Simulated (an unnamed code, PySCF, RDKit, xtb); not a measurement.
**CH6BBrSi: from the formula to a structure**

Only the formula CH6BBrSi is given. Aim: find the structure of lowest free energy at 298.15 K, then its properties.

The funnel: GFN2-xTB relaxations, single points with a density functional, relaxations at B3LYP-D3(BJ)/def2-SVP, harmonic vibrations, and a last energy at a higher level. All values are calculated.

4 further runs of the same task are left out: 4 set aside as unsound or not needed.

**1. Drawing up candidates**

A program enumerates the bonding patterns with one Lewis structure each (two rings at most, one unusual centre or charged pair), with their diastereomers. O–O, O–halogen and N–halogen bonds and N–N–N chains are not drawn. That gives 21 candidates.

c013 [SiH3]BCBr; c051 [BH3-][CH+][SiH2]Br; c055 C[SiH2]BBr; c070 [BH3-][SiH+]CBr; c127 [SiH3]CBBr; c156 CB[SiH2]Br; c158 C[BH2-][SiH+]Br; c191 B[C@H]([SiH3])Br; c202 [CH2+][BH2-][SiH2]Br; c293 B[SiH2]CBr; c331 [CH2+][B@H-]([SiH3])Br; c357 C[SiH+][BH2-]Br; c458 [SiH3][BH2-][CH+]Br; c503 B[Si@H](C)Br; c551 BC[SiH2]Br; c578 [SiH3][CH+][BH2-]Br; c580 C[B@H-]([SiH2+])Br; c627 [SiH2+][BH2-]CBr; c800 [BH3-][Si+](C)Br; c940 [BH3-][C+]([SiH3])Br; c989 CB([SiH3])Br.

Candidates are built by distance geometry, with a force field where one applies, in up to four conformers (letters a to d). 7 starts with atoms placed at random are added, to find patterns that the rules miss.

**2. Search with GFN2-xTB**

All 51 starts are relaxed the same way. One of them, c013a (enumerated, embedded by distance geometry and UFF), in full:

File start.xyz:

```xyz
10
c013a
C      0.520849    -0.964489     0.037051
B     -0.115540    -1.037224    -1.395382
Br     1.074236    -2.709580     0.598865
Si     0.719733    -0.054501    -2.913276
H     -0.340408     0.899919    -3.414305
H      1.860184     0.659058    -2.460360
H      1.054901    -1.070050    -3.967109
H     -1.052531    -1.685332    -1.550971
H     -0.128696    -0.519253     0.770935
H      1.472057    -0.287648    -0.032516
```

On the command line:

```sh
$ xtb start.xyz --gfn 2 --opt
```

Log, cut to the lines that bear on the results:

```text
* xtb version 6.7.1
[...]
          :  # basis functions                  34          :
[...]
          :  # electrons                        24          :
[...]
          :  Hamiltonian                  GFN2-xTB          :
[...]
          :  net charge                          0          :
          :  unpaired electrons                  0          :
[...]
   *** convergence criteria satisfied after 14 iterations ***
[...]
   *** GEOMETRY OPTIMIZATION CONVERGED AFTER 21 ITERATIONS ***
[...]
   *** convergence criteria satisfied after 3 iterations ***
[...]
         ::                     SUMMARY                     ::
         :::::::::::::::::::::::::::::::::::::::::::::::::::::
         :: total energy             -12.216431581960 Eh    ::
         :: gradient norm              0.000927598094 Eh/a0 ::
         :: HOMO-LUMO gap              3.840026323199 eV    ::
         ::.................................................::
         :: SCC energy               -12.313773926484 Eh    ::
         :: -> isotropic ES            0.027281853464 Eh    ::
         :: -> anisotropic ES          0.002721181520 Eh    ::
         :: -> anisotropic XC         -0.002958966026 Eh    ::
         :: -> dispersion             -0.006704721284 Eh    ::
         :: repulsion energy           0.097342344524 Eh    ::
         :: add. restraining           0.000000000000 Eh    ::
         :: total charge               0.000000000000 e     ::
         :::::::::::::::::::::::::::::::::::::::::::::::::::::
[...]
        12        2.0000           -0.3808205             -10.3627 (HOMO)
        13                         -0.2397021              -6.5226 (LUMO)
[...]
          | TOTAL ENERGY              -12.216431581960 Eh   |
          | GRADIENT NORM               0.000927598094 Eh/α |
          | HOMO-LUMO GAP               3.840026323199 eV   |
           -------------------------------------------------
[...]
```

**3. The minima found**

51 of the 51 relaxations converged; 23 ended on a minimum already found. 28 distinct structures remain, the lowest 22 here:

```
label             start              SMILES after     spin  energy (kcal/mol)           note
c051c             drawn                BC[SiH2]Br  singlet                0.0  bonds changed
c551c             drawn                BC[SiH2]Br  singlet                0.3               
c331a             drawn                [SiH3]CBBr  singlet                2.8  bonds changed
c156c             drawn                CB[SiH2]Br  singlet                7.2               
c156d             drawn                CB[SiH2]Br  singlet                7.8               
c580a             drawn                CB[SiH2]Br  singlet                7.8  bonds changed
c357a             drawn   [CH3][SiH]1[BH2][Br]1 ‡  singlet               10.5  bonds changed
c800a             drawn    [BH3][Si]([CH3])[Br] ‡  singlet               10.9               
c503a             drawn              B[Si@H](C)Br  singlet               13.1               
c158b             drawn     [CH3][BH2][SiH][Br] ‡  singlet               13.6               
c158a             drawn     [CH3][BH2][SiH][Br] ‡  singlet               13.6               
c989a             drawn              CB([SiH3])Br  singlet               17.5               
c055b             drawn                C[SiH2]BBr  singlet               19.6               
c055a             drawn                C[SiH2]BBr  singlet               19.7               
c458a  drawn and random          B[C@H]([SiH3])Br  singlet               33.1  bonds changed
 c583            random     [CH3][BH2][Br][SiH] ‡  singlet               36.6               
c627a             drawn  [BH2]1[CH2][Br][SiH2]1 ‡  singlet               37.3  bonds changed
c013a             drawn   [SiH3][BH]1[CH2][Br]1 ‡  singlet               41.7  bonds changed
c013b             drawn                [SiH3]BCBr  singlet               44.7               
c070a             drawn     [BH3][SiH][CH2][Br] ‡  singlet               45.1               
c070c             drawn     [BH3][SiH][CH2][Br] ‡  singlet               46.5               
c293a             drawn                B[SiH2]CBr  singlet               47.0
```

‡ marks the bonded skeleton alone, with all bonds drawn single: no Lewis structure was assigned that passes a check against the bond lengths.

**4. Single points on the low minima**

A choice of the minima (the low ones first, few conformers of a pattern, up to a cap) and the lowest that fell apart get a single point at r2SCAN-D4/def2-SVP on the tight-binding geometry, and one at HF/STO-3G for comparison. The lowest singlets are also tried as triplets at the same geometry (label ending in t). Within 25 kcal/mol but not screened, among others: c580a. The first, c051c:

File input.yaml:

```yaml
basis:
  gaussian: {orbitals: def2-SVP}
crystal:
  periodic: [false, false, false]
  atoms:
    - symbol: C
      position_ang: [-0.540629, 0.301408, -0.000452]
    - symbol: B
      position_ang: [-0.013356, 1.473060, -0.862951]
    - symbol: Br
      position_ang: [-2.083815, -0.564013, 2.804672]
    - symbol: Si
      position_ang: [-1.292151, 1.095942, 1.556194]
    - symbol: H
      position_ang: [-0.720792, 2.002377, -1.631660]
    - symbol: H
      position_ang: [0.233384, -0.390592, 0.333334]
    - symbol: H
      position_ang: [1.067961, 1.888551, -0.692888]
    - symbol: H
      position_ang: [-1.328527, -0.282410, -0.477437]
    - symbol: H
      position_ang: [-0.313005, 1.762107, 2.404632]
    - symbol: H
      position_ang: [-2.450515, 1.936643, 1.282718]
hamiltonian: {xc: {name: r2SCAN}, dispersion: d4}
scf: {lower_state_search: off}
```

On the command line:

```sh
$ dft run input.yaml --threads 2 --pin off --max-ram 4350MiB --events-out events.jsonl --progress --plain --runs-dir runs
```

Log, cut to the lines that bear on the results:

```text
Warning: RAYON_NUM_THREADS=2 ignored (pool sized by the plan → 2); use --threads N
Functional definition: r2SCAN
  name "r2SCAN"
[...]
1201 factors; their error is unknown
[...]
mean field -79721.35757927 eV, -2929.7058539610 hartree, gradient 3.0e-6 eV, S^2 0.000000; 0 other end points of the search recorded, 0 dependent functions left out
reference -79721.35758934 eV, -2929.7058543313 hartree; 33, 33 occupied and 75, 75 virtual orbitals, 1201 factors
Total energy: -79721.40952619 eV, -2929.7077629752 hartree
Checks for a lower state left out: stability, starts, cluster_reference, orbital_swaps, neighbouring_geometries, increment
```

It took 9.4 s on 2 threads of Intel Xeon at 2.50GHz (Skylake/Cascade Lake), shared host.

Relative energies in kcal/mol, each column from its lowest structure that stays in one piece:

```
 label                   SMILES     spin  GFN2-xTB  HF/STO-3G  r2SCAN-D4/def2-SVP
 c331a               [SiH3]CBBr  singlet       2.8        0.0                 0.0
 c551c               BC[SiH2]Br  singlet       0.3        2.2                 3.2
 c051c               BC[SiH2]Br  singlet       0.0        2.1                 3.5
 c989a             CB([SiH3])Br  singlet      17.5        5.9                 4.9
 c156c               CB[SiH2]Br  singlet       7.2        9.1                 9.3
 c156d               CB[SiH2]Br  singlet       7.8        9.5                10.5
 c055a               C[SiH2]BBr  singlet      19.7        6.6                11.1
 c055b               C[SiH2]BBr  singlet      19.6        6.5                11.4
 c357a  [CH3][SiH]1[BH2][Br]1 ‡  singlet      10.5       18.9                14.0
 c503a             B[Si@H](C)Br  singlet      13.1        9.6                14.4
 c800a   [BH3][Si]([CH3])[Br] ‡  singlet      10.9       31.9                18.0
 c158b    [CH3][BH2][SiH][Br] ‡  singlet      13.6       44.7                30.3
 c158a    [CH3][BH2][SiH][Br] ‡  singlet      13.6       45.1                30.3
  c382       C=B[SiH2]Br.[H][H]  singlet      64.1       98.2                60.9
c331at               [SiH3]CBBr  triplet         –          –               103.8
c551ct               BC[SiH2]Br  triplet         –          –               114.4
```

‡ marks the bonded skeleton alone, with all bonds drawn single: no Lewis structure was assigned that passes a check against the bond lengths.

Measured from c331a, GFN2-xTB misplaces c158b by 20 kcal/mol against r2SCAN-D4/def2-SVP, so minima dropped on its energies alone could hide the lowest isomer.

**5. Relaxing the best candidates**

6 candidates are relaxed at B3LYP-D3(BJ)/def2-SVP (chosen among the lowest in one piece). The first, c331a:

File input.yaml:

```yaml
crystal:
  periodic: [false, false, false]
  atoms:
    - {symbol: C, position_ang: [-0.690235, 1.043300, 0.627757]}
    - {symbol: B, position_ang: [-2.029516, 0.370334, 0.259990]}
    - {symbol: Br, position_ang: [-2.058239, -1.105647, -0.894051]}
    - {symbol: Si, position_ang: [0.110720, 0.098532, 2.106279]}
    - {symbol: H, position_ang: [0.050865, 1.016028, -0.172996]}
    - {symbol: H, position_ang: [-0.801081, 2.080253, 0.945017]}
    - {symbol: H, position_ang: [-3.052562, 0.706509, 0.726197]}
    - {symbol: H, position_ang: [-0.807231, 0.120847, 3.246556]}
    - {symbol: H, position_ang: [0.387222, -1.282565, 1.710475]}
    - {symbol: H, position_ang: [1.350494, 0.805947, 2.425787]}
basis:
  gaussian: {orbitals: def2-SVP}
hamiltonian: {xc: {name: B3LYP}, dispersion: d3bj}
scf: {lower_state_search: off}
relax: {f_tol: 0.003}
```

On the command line:

```sh
$ dft run input.yaml --threads 2 --pin off --max-ram 4350MiB --events-out events.jsonl --progress --plain --runs-dir runs
```

Log, cut to the lines that bear on the results:

```text
Warning: RAYON_NUM_THREADS=2 ignored (pool sized by the plan → 2); use --threads N
[...]
Functional definition: B3LYP
  name "B3LYP"
[...]
1152 factors; integrals over basis functions are off by at most 5.4e-4 eV
[...]
mean field -79725.15860922 eV, -2929.8455392356 hartree, gradient 6.2e-6 eV, S^2 0.000000; 0 other end points of the search recorded, 0 dependent functions left out
[...]
Atom 6 at    -3.059701     0.669256     0.796388 Å, force     0.001043    -0.000750    -0.000077 eV/Å
Atom 7 at    -0.825726     0.137925     3.261002 Å, force     0.000671    -0.000713    -0.000222 eV/Å
Atom 8 at     0.422880    -1.282369     1.738078 Å, force    -0.000038     0.000767     0.000541 eV/Å
Atom 9 at     1.366665     0.830712     2.485086 Å, force    -0.000226    -0.001022     0.000141 eV/Å
Dipole moment:     0.162165     0.230704     0.102793 e Å
Checks for a lower state left out: stability, starts, cluster_reference, orbital_swaps, neighbouring_geometries, increment
```

Run time: 2 min. Hardware: 2 threads of Intel Xeon at 2.50GHz (Skylake/Cascade Lake), shared host.

Energy change by step (eV): 0.0000, -0.0701, -0.0784, -0.0788, -0.0794, -0.0797, -0.0799, -0.0799, -0.0800, -0.0800, -0.0800, -0.0800.

After the run. Bond lengths: C1–B2 1.541 Å, B2–Br3 1.926 Å, C1–Si4 1.909 Å, C1–H5 1.102 Å, C1–H6 1.103 Å, B2–H7 1.203 Å, Si4–H8 1.491 Å, Si4–H9 1.489 Å, Si4–H10 1.491 Å. Some angles: C1–B2–Br3 121.0°, B2–C1–Si4 109.5°, C1–B2–H7 123.4°, Br3–B2–H7 115.5°, B2–C1–H5 113.9°, B2–C1–H6 111.6°, Si4–C1–H5 105.9°, Si4–C1–H6 105.4°, C1–Si4–H8 110.4°, C1–Si4–H9 110.1°.

**6. After refinement**

```
label     spin  r2SCAN-D4/def2-SVP (kcal/mol)  B3LYP-D3(BJ)/def2-SVP, relaxed (kcal/mol)     time
c331a  singlet                            0.0                                        0.0    2 min
c551c  singlet                            3.2                                        2.5  4.2 min
c051c  singlet                            3.5                                        2.8     98 s
c989a  singlet                            4.9                                        5.4     62 s
c156c  singlet                            9.3                                        7.6  1.9 min
c156d  singlet                           10.5                                        8.2  3.5 min
```

c331a: Bond lengths: C1–B2 1.541 Å, B2–Br3 1.926 Å, C1–Si4 1.909 Å, C1–H5 1.102 Å, C1–H6 1.103 Å, B2–H7 1.203 Å, Si4–H8 1.491 Å, Si4–H9 1.489 Å, Si4–H10 1.491 Å. Some angles: C1–B2–Br3 121.0°, B2–C1–Si4 109.5°, C1–B2–H7 123.4°, Br3–B2–H7 115.5°, B2–C1–H5 113.9°, B2–C1–H6 111.6°, Si4–C1–H5 105.9°, Si4–C1–H6 105.4°, C1–Si4–H8 110.4°, C1–Si4–H9 110.1°.

c551c: Bond lengths: C1–B2 1.550 Å, C1–Si4 1.888 Å, Br3–Si4 2.249 Å, B2–H5 1.208 Å, B2–H6 1.205 Å, C1–H7 1.102 Å, C1–H8 1.106 Å, Si4–H9 1.487 Å, Si4–H10 1.486 Å. Some angles: B2–C1–Si4 109.5°, C1–Si4–Br3 110.5°, C1–B2–H5 120.0°, C1–B2–H6 121.2°, B2–C1–H7 114.8°, B2–C1–H8 112.8°, Si4–C1–H7 106.7°, Si4–C1–H8 102.0°, C1–Si4–H9 110.2°, C1–Si4–H10 110.9°.

c051c: Bond lengths: C1–B2 1.547 Å, C1–Si4 1.892 Å, Br3–Si4 2.248 Å, B2–H5 1.208 Å, C1–H6 1.103 Å, B2–H7 1.208 Å, C1–H8 1.103 Å, Si4–H9 1.486 Å, Si4–H10 1.486 Å. Some angles: B2–C1–Si4 109.5°, C1–Si4–Br3 108.6°, C1–B2–H5 120.7°, C1–B2–H7 120.7°, B2–C1–H6 113.8°, B2–C1–H8 113.8°, Si4–C1–H6 104.3°, Si4–C1–H8 104.3°, C1–Si4–H9 111.5°, C1–Si4–H10 111.5°.

c989a: Bond lengths: C1–B2 1.559 Å, B2–Br3 1.934 Å, B2–Si4 2.029 Å, C1–H5 1.106 Å, C1–H6 1.107 Å, C1–H7 1.099 Å, Si4–H8 1.495 Å, Si4–H9 1.496 Å, Si4–H10 1.495 Å. Some angles: C1–B2–Br3 119.7°, C1–B2–Si4 124.7°, Br3–B2–Si4 115.5°, B2–C1–H5 109.1°, B2–C1–H6 109.0°, B2–C1–H7 115.4°, B2–Si4–H8 109.9°, B2–Si4–H9 112.4°, B2–Si4–H10 110.0°, H5–C1–H6 104.6°.

**7. Harmonic analysis of the finalists**

The lowest few in one piece go on as finalists (c156c, c156d drop out). Harmonic vibrations at B3LYP-D3(BJ)/def2-SVP test each finalist and give the zero-point energy and the thermal terms. The first, c331a:

File input.yaml:

```yaml
crystal:
  periodic: [false, false, false]
  atoms:
    - symbol: C
      position_ang: [-0.672577, 1.027807, 0.609138]
    - symbol: B
      position_ang: [-2.023555, 0.372278, 0.263141]
    - symbol: Br
      position_ang: [-2.128177, -1.075533, -1.003271]
    - symbol: Si
      position_ang: [0.109144, 0.127644, 2.099882]
    - symbol: H
      position_ang: [0.071143, 0.970975, -0.201726]
    - symbol: H
      position_ang: [-0.799660, 2.074843, 0.933293]
    - symbol: H
      position_ang: [-3.059701, 0.669256, 0.796388]
    - symbol: H
      position_ang: [-0.825726, 0.137925, 3.261002]
    - symbol: H
      position_ang: [0.422880, -1.282369, 1.738078]
    - symbol: H
      position_ang: [1.366665, 0.830712, 2.485086]
basis:
  gaussian: {orbitals: def2-SVP}
hamiltonian: {xc: {name: B3LYP}, dispersion: d3bj}
scf: {lower_state_search: off}
magnetization: {spin_polarized: false}
phonons: {}
```

On the command line:

```sh
$ dft run input.yaml --threads 2 --pin off --max-ram 4350MiB --events-out events.jsonl --progress --plain --runs-dir runs
```

Log, cut to the lines that bear on the results:

```text
Warning: RAYON_NUM_THREADS=2 ignored (pool sized by the plan → 2); use --threads N
[... 2 set-up lines as earlier in the session ...]
[...]
1158 factors; integrals over basis functions are off by at most 3.0e-4 eV
[...]
mean field -79725.24621266 eV, -2929.8487586026 hartree, gradient 6.9e-6 eV, S^2 0.000000; 0 other end points of the search recorded, 0 dependent functions left out
[...]
Atom 9 at     1.366665     0.830712     2.485086 Å, force    -0.000233    -0.001031     0.000135 eV/Å
Dipole moment:     0.162165     0.230702     0.102792 e Å
Vibrations: 54.67 116.74 200.77 297.51 531.49 585.00 621.57 651.20 812.47 844.42 929.58 956.10 957.09 973.52 1015.93 1083.93 1174.23 1409.24 2226.37 2232.92 2242.51 2645.94 3044.50 3116.84 cm⁻¹, zero-point energy 1.780694 eV
Checks for a lower state left out: stability, starts, cluster_reference, orbital_swaps, neighbouring_geometries, increment
```

Wall time 6.8 min (2 threads of Intel Xeon at 2.50GHz (Skylake/Cascade Lake), shared host).

**8. c989a is a saddle point: moving off it**

The lowest mode of c989a is imaginary, 33i cm⁻¹. The structure is pushed 0.25 Å along it and relaxed again.

File input.yaml:

```yaml
crystal:
  periodic: [false, false, false]
  atoms:
    - {symbol: C, position_ang: [-1.047683, 0.885085, -0.402557]}
    - {symbol: B, position_ang: [-1.041247, 0.973474, 1.145867]}
    - {symbol: Br, position_ang: [-1.705701, 2.539107, 2.035607]}
    - {symbol: Si, position_ang: [-0.291585, -0.476006, 2.369648]}
    - {symbol: H, position_ang: [0.032289, 0.951605, -0.750583]}
    - {symbol: H, position_ang: [-1.400739, -0.141891, -0.746159]}
    - {symbol: H, position_ang: [-1.636131, 1.677641, -0.914431]}
    - {symbol: H, position_ang: [-1.404451, -0.996823, 3.241220]}
    - {symbol: H, position_ang: [0.287729, -1.616858, 1.613585]}
    - {symbol: H, position_ang: [0.764165, 0.084978, 3.267137]}
basis:
  gaussian: {orbitals: def2-SVP}
hamiltonian: {xc: {name: B3LYP}, dispersion: d3bj}
scf: {lower_state_search: off}
relax: {f_tol: 0.003}
```

On the command line:

```sh
$ dft run input.yaml --threads 2 --pin off --max-ram 4350MiB --events-out events.jsonl --progress --plain --runs-dir runs
```

Log, cut to the lines that bear on the results:

```text
Warning: RAYON_NUM_THREADS=2 ignored (pool sized by the plan → 2); use --threads N
[...]
[... 2 set-up lines as earlier in the session ...]
[...]
1163 factors; integrals over basis functions are off by at most 4.2e-4 eV
[...]
mean field -79724.98463192 eV, -2929.8391456876 hartree, gradient 8.5e-6 eV, S^2 0.000000; 0 other end points of the search recorded, 0 dependent functions left out
[...]
Atom 6 at    -1.612310     1.679855    -0.913234 Å, force     0.000390    -0.001115     0.000015 eV/Å
Atom 7 at    -1.396095    -1.006563     3.234688 Å, force     0.000461    -0.000041    -0.000147 eV/Å
Atom 8 at     0.301158    -1.621473     1.621182 Å, force    -0.000198     0.000258     0.000353 eV/Å
Atom 9 at     0.757447     0.093188     3.273700 Å, force    -0.000525    -0.000560    -0.000320 eV/Å
Dipole moment:     0.030588    -0.058610    -0.274333 e Å
Checks for a lower state left out: stability, starts, cluster_reference, orbital_swaps, neighbouring_geometries, increment
```

Run time: 50 s. Hardware: 2 threads of Intel Xeon at 2.50GHz (Skylake/Cascade Lake), shared host.

The energy changes by -0.00 kcal/mol.

**9. Zero-point energy and free-energy terms**

At 298.15 K and 1 atm, ideal gas, rigid rotor and harmonic oscillator:

```
label        SMILES     spin  point group  lowest mode (cm⁻¹)  zero-point (kcal/mol)  G − E (kcal/mol)
c331a    [SiH3]CBBr  singlet           C1                  55                   41.1              20.7
c551c    BC[SiH2]Br  singlet           C1                  54                   41.4              21.0
c051c    BC[SiH2]Br  singlet           Cs                  59                   41.4              21.4
c989a  CB([SiH3])Br  singlet           C1                  41                   40.9              19.6
```

Chiral structures get −RT ln 2 for their mirror image.

**10. Energies at the top level**

Single points at CCSD(T)/def2-SVP + MP2/def2-TZVPP - MP2/def2-SVP on the refined geometries decide the order.

c331a, CCSD(T)/def2-SVP:

File input.yaml:

```yaml
crystal:
  periodic: [false, false, false]
  atoms:
    - {symbol: C, position_ang: [-0.672577, 1.027807, 0.609138]}
    - {symbol: B, position_ang: [-2.023555, 0.372278, 0.263141]}
    - {symbol: Br, position_ang: [-2.128177, -1.075533, -1.003271]}
    - {symbol: Si, position_ang: [0.109144, 0.127644, 2.099882]}
    - {symbol: H, position_ang: [0.071143, 0.970975, -0.201726]}
    - {symbol: H, position_ang: [-0.799660, 2.074843, 0.933293]}
    - {symbol: H, position_ang: [-3.059701, 0.669256, 0.796388]}
    - {symbol: H, position_ang: [-0.825726, 0.137925, 3.261002]}
    - {symbol: H, position_ang: [0.422880, -1.282369, 1.738078]}
    - {symbol: H, position_ang: [1.366665, 0.830712, 2.485086]}
basis:
  gaussian:
    orbitals: def2-SVP
correlation:
  method: ccsd_t
  frozen_orbitals: {B: 1, C: 1, Br: 9, Si: 5, H: 0}
```

On the command line:

```sh
$ dft run input.yaml --threads 2 --pin off --max-ram 4350MiB --events-out events.jsonl --progress --plain --runs-dir runs
```

Log, cut to the lines that bear on the results:

```text
Warning: RAYON_NUM_THREADS=2 ignored (pool sized by the plan → 2); use --threads N
Functional definition: HF
  name "HF"
[...]
1069 factors; integrals over basis functions are off by at most 1.1e-3 eV
[...]
mean field -79647.19155544 eV, -2926.9803028570 hartree, gradient 5.7e-6 eV, S^2 0.000000; 0 other end points of the search recorded, 0 dependent functions left out
16 core orbitals not correlated: weight in the atoms' cores, before any rotation towards them, 1.000 or more for the frozen orbitals, at most 0.000 for the correlated occupied ones
reference -79647.19155544 eV, -2926.9803028570 hartree; 17, 17 occupied and 75, 75 virtual orbitals, 1069 factors
second order -15.25474606 eV of doubles, -0.00000000 eV of singles
cycle   1  -16.03414634 eV  change   -7.8e-1 eV  update   8.8e-2
[...]
cycle   9  -16.53558988 eV  change   -9.9e-6 eV  update   2.0e-5
perturbative correction -0.44759383 eV, -0.0164487698 hartree
Total energy: -79664.17473914 eV, -2927.6044233465 hartree
```

Wall time 18 s (2 threads of Intel Xeon at 2.50GHz (Skylake/Cascade Lake), shared host); peak memory 0.49 GiB.

[end of part 1 of 2]
